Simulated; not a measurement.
## ClFH2SSn, SMILES [F][SnH]([SH])[Cl]: a rigid torsion scan, step by step

Computed with the DFT code, driven from Python.

At the Python prompt:
```pycon
>>> import dft
>>> from ase import Atoms
>>> atoms = Atoms(['F', 'Sn', 'S', 'Cl', 'H', 'H'], positions=[
...     (-1.8823, 0.4297, -1.2906),
...     (-0.2535, -0.0671, -0.4917),
...     (0.0453, 1.156, 1.5547),
...     (-0.228, -2.363, -0.0372),
...     (1.0703, 0.2762, -1.6071),
...     (1.2903, 0.5042, 1.8257),
... ])
>>> first = dft.Crystal.molecule_from_ase(atoms).calculation()
>>> first = first.basis(gaussian='def2-SVP').functional('PBE0')
>>> first = first.relax(force_tolerance=0.02, max_steps=80)
>>> atoms.positions = first.run(threads=1, backend='cpu').report['positions_ang']
>>> start = atoms.get_dihedral(0, 1, 2, 5)
>>> energies = {}
>>> for turn in range(0, 360, 40):
...     turned = atoms.copy()
...     turned.set_dihedral(0, 1, 2, 5, start + turn, indices=[2, 5])
...     calc = (
...         dft.Crystal.molecule_from_ase(turned).calculation()
...         .basis(gaussian='def2-SVP')
...         .functional('PBE0')
...     )
...     energies[round((start + turn) % 360)] = calc.run(threads=1, backend='cpu').report['free_energy_ev']
...
>>> floor = min(energies.values())
>>> print('dihedral F0-Sn1-S2-H5 (deg)   E - E(min) (kcal/mol)')
dihedral F0-Sn1-S2-H5 (deg)   E - E(min) (kcal/mol)
>>> for angle, e in sorted(energies.items()):
...     print(f'{angle:8d} {23.060548 * (e - floor):14.3f}  ' + '#' * int(30 * (e - floor) / max(max(energies.values()) - floor, 1e-9)))
...
      38          0.338  ######
      78          0.000
     118          0.559  ##########
     158          1.450  ###########################
     198          1.573  ##############################
     238          1.270  ########################
     278          0.992  ##################
     318          1.176  ######################
     358          0.915  #################
```

Caveats:
- The scan is rigid and the energies are electronic, in a modest basis. With rigid groups the curve can differ much from the relaxed path, the start wasn't checked as a minimum of this torsion, and equivalent turns needn't return to the same energy.
- def2 sets replace the cores of elements past krypton by effective core potentials.
- Hardware and time: 2.2 min on 1 thread of Intel(R) Xeon(R) Processor @ 2.30GHz (shared host), peak memory 0.31 GiB.
